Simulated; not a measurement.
# FeGe2: the cost of one run

Method: DFT PBE, scalar-relativistic, plane waves, PAW.

## 1. The starting structure

The structure is tetragonal, space group P4/nmm (No. 129). Conventional cell: a = 3.784 Å, b = 3.784 Å, c = 5.774 Å, α = 90.00°, β = 90.00°, γ = 90.00°. Fe (site symmetry 4mm) has 9 Ge at 2.48 to 2.68 Å as nearest neighbours. Ge (site symmetry -4m2) has 8 Ge at 2.45 to 2.68 Å and 4 Fe at 2.57 Å as nearest neighbours. Ge (site symmetry 4mm) has 4 Ge at 2.45 Å and 5 Fe at 2.48 to 2.68 Å as nearest neighbours.

As a file:

```
CELL_PARAMETERS angstrom
3.78430 0.00000 0.00000
0.00000 3.78430 0.00000
0.00000 0.00000 5.77410
ATOMIC_POSITIONS crystal
Fe 0.00000 0.50000 0.70000
Fe 0.50000 0.00000 0.30000
Ge 0.00000 0.00000 0.00000
Ge 0.50000 0.50000 0.00000
Ge 0.00000 0.50000 0.27000
Ge 0.50000 0.00000 0.73000
```

(A quick probe on a coarse mesh, which set the mesh and smearing, is not shown.)

## 3. A loose first relaxation

Input file input.yaml:

```yaml
crystal:
  lattice:
    - [3.7843045648, 0.0, 0.0]
    - [0.0, 3.7843045648, 0.0]
    - [0.0, 0.0, 5.7740979719]
  atoms:
    - { symbol: Fe, position: [0.0, 0.5, 0.7], spin: 2.06 }
    - { symbol: Fe, position: [0.5, 0.0, 0.3], spin: 2.06 }
    - { symbol: Ge, position: [0.0, 0.0, 0.0] }
    - { symbol: Ge, position: [0.5, 0.5, 0.0] }
    - { symbol: Ge, position: [0.0, 0.5, 0.27] }
    - { symbol: Ge, position: [0.5, 0.0, 0.73] }
basis:
  ecutwfc: 420
kpoints:
  mp_grid: { grid: [4, 4, 4] }
hamiltonian:
  xc: pbe
scf:
  occupations: { method: gaussian, width: 0.1 }
  lower_state_search: "off"
output:
  forces: true
  stress: true
  eigenvalues: true
  populations: true
magnetization:
  spin_polarized: true
relax:
  adjacent_minimum: "off"
  f_tol: 0.04
  max_steps: 70
  cell: { stress_tol: 0.4 }
```

On the command line:

```
$ dft run input.yaml --threads 1 --pin off --max-ram 2560MiB --backend cpu --events-out ev --progress --plain --runs-dir out
```

Q: Estimate wall time and peak memory on 1 thread of Intel Xeon Platinum 8375C at 2.90GHz (Ice Lake), shared host.

About 3.6 min, with a peak of 0.52 GiB.
